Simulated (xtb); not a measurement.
# InCl2O (SMILES [O][In]([Cl])[Cl]): a chain of runs, part 3 of 3

xtb 6.7.1 later snapshot. The steps go on from the part before.

## 4. C2H3Cl2InNO2: a geometry optimisation at GFN1-xTB (run 3)

File coord:

```
$coord
      1.119511550751      1.944679360330      3.160944888662  o
      0.033693816802      0.058732687953      0.095431169294  in
      1.375191495413     -4.024965467363     -0.459392420897  cl
     -2.528415760227      2.021572316341     -2.796983637059  cl
     -8.328438770973      0.972396371949      0.909166135819  c
     -6.769509204463     -0.827681145325      0.463625407416  n
     -7.032237827570     -1.420885073106      3.144863319341  c
     -8.769992177253      0.666317431543      3.406306928683  o
     -9.157083676622      2.412197603562     -0.255793328229  h
     -5.321317588856     -1.157532840378      4.254756164117  h
     -7.921656325386     -3.232263152605      3.539079086199  h
$end
```

Launch:

```bash
$ xtb coord -o tight --uhf 1 --gfn 1 | tee out.txt
```

The program printed:

```text
* xtb version 6.7.1
   ID    Z sym.   atoms
    1    8 o      1, 8
    2   49 in     2
    3   17 cl     3, 4
    4    6 c      5, 7
    5    7 n      6
    6    1 h      9-11

           -------------------------------------------------
          |                Calculation Setup                |
           -------------------------------------------------

          program call               : xtb coord -o tight --uhf 1 --gfn 1
          coordinate file            : coord
          omp threads                :                     1

molecular fragmentation (1/2 indicates fragments):
11112222222
# atoms in fragment 1/2:     4     7
 fragment masses (1/2) :      201.72       57.05
CMA distance (Bohr)    :   8.001
constraining FC (au)   :  0.0500

           -------------------------------------------------
          |                 G F N 1 - x T B                 |
           -------------------------------------------------

      * Hamiltonian:
        H0-scaling (s, p, d)           1.850000    2.250000    2.000000
        zeta-weighting                 0.000000
      * Dispersion:
        s8                             2.400000
        a1                             0.630000
        a2                             5.000000
        s9                             0.000000
      * Repulsion:
        kExp                           1.500000
        rExp                           1.000000
      * Coulomb:
        alpha                          2.000000
        third order                    atomic
        anisotropic                    false
      * Halogen bond correction:
        rad-scale                      1.300000
        damping                        0.440000

          ...................................................
          :                      SETUP                      :
          :.................................................:
          :  # basis functions                  56          :
          :  # atomic orbitals                  53          :
          :  # shells                           25          :
          :  # electrons                        45          :
          :  # halogen bonds                     6          :
          :  max. iterations                   250          :
          :  Hamiltonian                  GFN1-xTB          :
          :  restarted?                      false          :
          :  GBSA solvation                  false          :
          :  PC potential                    false          :
          :  electronic temp.          300.0000000     K    :
          :  accuracy                    1.0000000          :
          :  -> integral cutoff          0.2500000E+02      :
          :  -> integral neglect         0.1000000E-07      :
          :  -> SCF convergence          0.1000000E-05 Eh   :
          :  -> wf. convergence          0.2000000E-04 e    :
          :  Broyden damping             0.4000000          :
          :  net charge                          0          :
          :  unpaired electrons                  1          :
          ...................................................

 iter      E             dE          RMSdq      gap      omega  full diag
   1    -28.1193088 -0.281193E+02  0.665E+00    4.03       0.0  T
   2    -25.3710257  0.274828E+01  0.116E+01    0.23       1.0  T
   3    -28.2823369 -0.291131E+01  0.498E+00    4.62       1.0  T
[... 16 lines of this table left out ...]
  20    -28.4859567 -0.170445E-09  0.187E-05    4.83    1610.6  T

   *** convergence criteria satisfied after 20 iterations ***

         #    Occupation            Energy/Eh            Energy/eV
      -------------------------------------------------------------
         1        2.0000           -0.9163677             -24.9356
       ...           ...                  ...                  ...
        17        2.0000           -0.4729711             -12.8702
        18        1.9998           -0.4688234             -12.7573
        19        1.9990           -0.4673348             -12.7168
[... 8 lines of this table left out ...]
        28                         -0.1260733              -3.4306
       ...                                ...                  ...
        53                          0.6438943              17.5213
      -------------------------------------------------------------
                  HL-Gap            0.1775801 Eh            4.8322 eV
             Fermi-level           -0.4157030 Eh          -11.3119 eV

 SCC (total)                   0 d,  0 h,  0 min,  0.015 sec
 SCC setup                      ...        0 min,  0.000 sec (  0.465%)
 Dispersion                     ...        0 min,  0.000 sec (  0.201%)
 classical contributions        ...        0 min,  0.000 sec (  0.068%)
 integral evaluation            ...        0 min,  0.003 sec ( 17.298%)
 iterations                     ...        0 min,  0.008 sec ( 51.743%)
 molecular gradient             ...        0 min,  0.004 sec ( 28.938%)
 printout                       ...        0 min,  0.000 sec (  1.217%)

[... 3 lines left out ...]
         :: total energy             -28.351533933654 Eh    ::
[... 32 lines left out ...]
          :   grad. convergence          0.8000000E-03 Eh/α :
[... 43 lines left out ...]
 * total energy  :   -28.3541451 Eh     change       -0.2611140E-02 Eh
[... 33 lines left out ...]
 * total energy  :   -28.3578372 Eh     change       -0.2067980E-02 Eh
[... 33 lines left out ...]
 * total energy  :   -28.3677464 Eh     change       -0.5895638E-02 Eh
[... 33 lines left out ...]
 * total energy  :   -28.3748604 Eh     change       -0.3565831E-02 Eh
[... 33 lines left out ...]
 * total energy  :   -28.3785962 Eh     change       -0.3945672E-02 Eh
[... 33 lines left out ...]
 * total energy  :   -28.3801067 Eh     change       -0.1829873E-02 Eh
[... 33 lines left out ...]
 * total energy  :   -28.3804133 Eh     change       -0.1232067E-03 Eh
[... 33 lines left out ...]
 * total energy  :   -28.3806639 Eh     change       -0.1462690E-03 Eh
[... 33 lines left out ...]
 * total energy  :   -28.3809325 Eh     change       -0.1243146E-03 Eh
[... 33 lines left out ...]
 * total energy  :   -28.3811622 Eh     change       -0.1054411E-03 Eh
[... 44 lines left out ...]
 * total energy  :   -28.3812848 Eh     change       -0.6943966E-04 Eh
[... 33 lines left out ...]
 * total energy  :   -28.3813624 Eh     change       -0.2723206E-04 Eh
[... 33 lines left out ...]
 * total energy  :   -28.3814168 Eh     change       -0.2846770E-04 Eh
[... 33 lines left out ...]
 * total energy  :   -28.3814530 Eh     change       -0.1755091E-04 Eh
[... 35 lines left out ...]
 * total energy  :   -28.3814849 Eh     change       -0.1473500E-04 Eh
[... 37 lines left out ...]
 * total energy  :   -28.3815085 Eh     change       -0.1155721E-04 Eh
[... 37 lines left out ...]
 * total energy  :   -28.3815333 Eh     change       -0.1262511E-04 Eh
[... 37 lines left out ...]
 * total energy  :   -28.3815579 Eh     change       -0.1200419E-04 Eh
[... 37 lines left out ...]
 * total energy  :   -28.3815776 Eh     change       -0.8993292E-05 Eh
[... 37 lines left out ...]
 * total energy  :   -28.3815910 Eh     change       -0.6049697E-05 Eh
[... 36 lines left out ...]
 * total energy  :   -28.3816008 Eh     change       -0.4638746E-05 Eh
[... 44 lines left out ...]
 * total energy  :   -28.3816074 Eh     change       -0.2368455E-05 Eh
[... 35 lines left out ...]
 * total energy  :   -28.3816116 Eh     change       -0.2043954E-05 Eh
[... 36 lines left out ...]
 * total energy  :   -28.3816152 Eh     change       -0.1688858E-05 Eh
[... 34 lines left out ...]
 * total energy  :   -28.3816182 Eh     change       -0.1434353E-05 Eh
[... 37 lines left out ...]
 * total energy  :   -28.3816210 Eh     change       -0.1420385E-05 Eh
[... 35 lines left out ...]
 * total energy  :   -28.3816239 Eh     change       -0.1443291E-05 Eh
[... 35 lines left out ...]
 * total energy  :   -28.3816266 Eh     change       -0.1315274E-05 Eh
[... 35 lines left out ...]
 * total energy  :   -28.3816288 Eh     change       -0.1022476E-05 Eh
[... 21 lines left out ...]
   *** GEOMETRY OPTIMIZATION CONVERGED AFTER 59 ITERATIONS ***
[... 18 lines left out ...]
 final structure:
[... 67 lines left out ...]
          :  -> SCF convergence          0.1000000E-05 Eh   :
[... 11 lines left out ...]
   *** convergence criteria satisfied after 3 iterations ***
[... 16 lines left out ...]
 SCC (total)                   0 d,  0 h,  0 min,  0.008 sec
 SCC setup                      ...        0 min,  0.000 sec (  0.575%)
 Dispersion                     ...        0 min,  0.000 sec (  0.184%)
 classical contributions        ...        0 min,  0.000 sec (  0.105%)
 integral evaluation            ...        0 min,  0.003 sec ( 30.765%)
 iterations                     ...        0 min,  0.001 sec ( 13.654%)
 molecular gradient             ...        0 min,  0.004 sec ( 52.822%)
 printout                       ...        0 min,  0.000 sec (  1.789%)

         :::::::::::::::::::::::::::::::::::::::::::::::::::::
         ::                     SUMMARY                     ::
         :::::::::::::::::::::::::::::::::::::::::::::::::::::
         :: total energy             -28.381629691668 Eh    ::
         :: gradient norm              0.000067627811 Eh/a0 ::
         :: HOMO-LUMO gap              3.911840895515 eV    ::
         ::.................................................::
         :: SCC energy               -28.514063885708 Eh    ::
         :: -> electrostatic           0.105143183810 Eh    ::
         :: repulsion energy           0.137538686878 Eh    ::
         :: dispersion energy         -0.005104492838 Eh    ::
         :: halogen bond corr.         0.000000000000 Eh    ::
         :: add. restraining           0.000000000000 Eh    ::
         :: total charge               0.000000000000 e     ::
         :::::::::::::::::::::::::::::::::::::::::::::::::::::

           -------------------------------------------------
          |                Property Printout                |
           -------------------------------------------------

    * Orbital Energies and Occupations

         #    Occupation            Energy/Eh            Energy/eV
      -------------------------------------------------------------
         1        2.0000           -0.8990211             -24.4636
       ...           ...                  ...                  ...
        11        2.0000           -0.6119577             -16.6522
        12        2.0000           -0.5441778             -14.8078
        13        2.0000           -0.5404068             -14.7052
[... 20 lines of this table left out ...]
        34                         -0.0381285              -1.0375
       ...                                ...                  ...
        53                          0.6280114              17.0891
      -------------------------------------------------------------
                  HL-Gap            0.1437575 Eh            3.9118 eV
             Fermi-level           -0.4152186 Eh          -11.2987 eV

  Mulliken/CM5 charges         n(s)   n(p)   n(d)
     1     -0.48327 -0.54820   1.780  4.704  0.000
     2      0.54965  0.67921   1.347  0.920  0.183
     3     -0.13541 -0.14502   1.915  5.223 -0.003
[... 7 lines of this table left out ...]
    11      0.06637  0.13622   0.934  0.000  0.000

Wiberg/Mayer (AO) data.
largest (>0.10) Wiberg bond orders for each atom

 ---------------------------------------------------------------------------
     #   Z sym  total        # sym  WBO       # sym  WBO       # sym  WBO
 ---------------------------------------------------------------------------
     1   8      1.401 --     2      0.900     3      0.223     4      0.204
     2  49      2.775 --     1      0.900     4      0.799     3      0.795
                             6      0.335
     3  17      1.151 --     2      0.795     1      0.223
     4  17      1.139 --     2      0.799     1      0.204
     5   6      3.876 --     6      1.701     8      1.121     9      0.970
     6   7      3.296 --     5      1.701     7      0.989     2      0.335
                             8      0.143
     7   6      3.845 --     6      0.989    11      0.972    10      0.960
                             8      0.901
     8   8      2.189 --     5      1.121     7      0.901     6      0.143
     9   1      1.002 --     5      0.970
    10   1      1.014 --     7      0.960
    11   1      1.007 --     7      0.972
 ---------------------------------------------------------------------------

Topologies differ in total number of bonds
Writing topology from bond orders to xtbtopo.mol

 dipole moment from electron density (au)
     X       Y       Z
  -2.3415  -0.3369  -0.3666  total (Debye):    6.085

           -------------------------------------------------
          |                Geometry Summary                 |
           -------------------------------------------------

      molecular mass/u    :      258.7747689
   center of mass at/Å    :       -1.3202948      -0.0882198       0.0545372
  moments of inertia/u·Å² :        0.4178486E+03   0.7403286E+03   0.9045371E+03
rotational constants/cm⁻¹ :        0.4034388E-01   0.2277047E-01   0.1863675E-01

 * 9 selected distances

     #   Z          #   Z                                           value/Å
     2  49          3  17                                         2.3305069 (max)
     2  49          4  17                                         2.3300389
     5   6          6   7                                         1.2888777
     6   7          7   6                                         1.4632674
     5   6          8   8                                         1.3361675
     7   6          8   8                                         1.4396255
     5   6          9   1                                         1.0796644 (min)
     7   6         10   1                                         1.0897574
     7   6         11   1                                         1.0888875

 * 4 distinct bonds (by element types)

   Z      Z             #   av. dist./Å        max./Å        min./Å
   1 H    6 C           3     1.0861031     1.0897574     1.0796644
   6 C    7 N           2     1.3760726     1.4632674     1.2888777
   6 C    8 O           2     1.3878965     1.4396255     1.3361675
  17 Cl  49 In          2     2.3302729     2.3305069     2.3300389

optimized geometry written to: xtbopt.coord

           -------------------------------------------------
          | TOTAL ENERGY              -28.381629691668 Eh   |
          | GRADIENT NORM               0.000067627811 Eh/α |
          | HOMO-LUMO GAP               3.911840895515 eV   |
           -------------------------------------------------

------------------------------------------------------------------------
------------------------------------------------------------------------
 total:
 * wall-time:     0 d,  0 h,  0 min,  0.630 sec
 *  cpu-time:     0 d,  0 h,  0 min,  0.630 sec
 * ratio c/w:     1.000 speedup
 SCF:
 * wall-time:     0 d,  0 h,  0 min,  0.015 sec
 *  cpu-time:     0 d,  0 h,  0 min,  0.015 sec
 * ratio c/w:     1.000 speedup
 ANC optimizer:
 * wall-time:     0 d,  0 h,  0 min,  0.609 sec
 *  cpu-time:     0 d,  0 h,  0 min,  0.609 sec
 * ratio c/w:     1.000 speedup
```

Standard error:

```text
normal termination of xtb
```

Wall time 0.64 s (1 thread of Arm Neoverse V2, shared host).

Steps, from the record of the run:

| step | energy from the first frame kept (eV) |
| --- | --- |
| 0 | 0.0000 |
| 3 | -0.1715 |
| 6 | -0.5377 |
| 9 | -0.7364 |
| 12 | -0.7825 |
| 15 | -0.7927 |
| 18 | -0.8034 |
| 21 | -0.8096 |
| 24 | -0.8124 |
| 27 | -0.8141 |
| 30 | -0.8153 |
| 33 | -0.8163 |
| 36 | -0.8173 |
| 39 | -0.8179 |
| 42 | -0.8183 |
| 45 | -0.8185 |
| 48 | -0.8186 |
| 51 | -0.8187 |
| 54 | -0.8188 |
| 57 | -0.8189 |
| 58 | -0.8189 |

After the run. Bond lengths: O1–In2 1.925 Å, In2–Cl3 2.331 Å, In2–Cl4 2.330 Å, In2–N6 2.295 Å, C5–N6 1.289 Å, N6–C7 1.463 Å, C5–O8 1.336 Å, C7–O8 1.440 Å, C5–H9 1.080 Å, C7–H10 1.090 Å, C7–H11 1.089 Å. Some angles: O1–In2–Cl3 115.6°, O1–In2–Cl4 118.7°, O1–In2–N6 91.5°, Cl3–In2–Cl4 116.7°, Cl3–In2–N6 105.0°, Cl4–In2–N6 103.6°, In2–N6–C5 142.5°, In2–N6–C7 119.9°, C5–N6–C7 85.9°, N6–C5–O8 100.7°.

## 5. Results

This closing draws on all 3 parts.

| quantity | value |
| --- | --- |
| run 1, GFN1-xTB: total energy at the end | -14.66441 Eh |
| run 1, GFN1-xTB: dipole moment | 3.44 D |
| run 1, GFN1-xTB: HOMO energy (partly filled) | -12.76 eV |
| run 1, GFN1-xTB: LUMO energy | -7.65 eV |
| run 1, GFN1-xTB: dispersion energy | -3.64 kJ/mol |
| C2H3NO: total energy at the end | -13.67790 Eh |
| C2H3NO: dipole moment | 0.92 D |
| C2H3NO: HOMO energy | -12.22 eV |
| C2H3NO: LUMO energy | -7.16 eV |
| C2H3NO: HOMO–LUMO gap | 5.05 eV |
| C2H3NO: dispersion energy | -3.76 kJ/mol |
| C2H3Cl2InNO2: total energy at the end | -28.38163 Eh |
| C2H3Cl2InNO2: dipole moment | 6.08 D |
| C2H3Cl2InNO2: HOMO energy (partly filled) | -12.26 eV |
| C2H3Cl2InNO2: LUMO energy | -8.35 eV |
| C2H3Cl2InNO2: dispersion energy | -13.40 kJ/mol |

The optimisation (run 1, GFN1-xTB) took 6 steps and changed the energy by -0.062 eV. The optimisation (C2H3NO) took 5 steps and changed the energy by -0.004 eV. The optimisation (C2H3Cl2InNO2) took 59 steps and changed the energy by -0.819 eV.
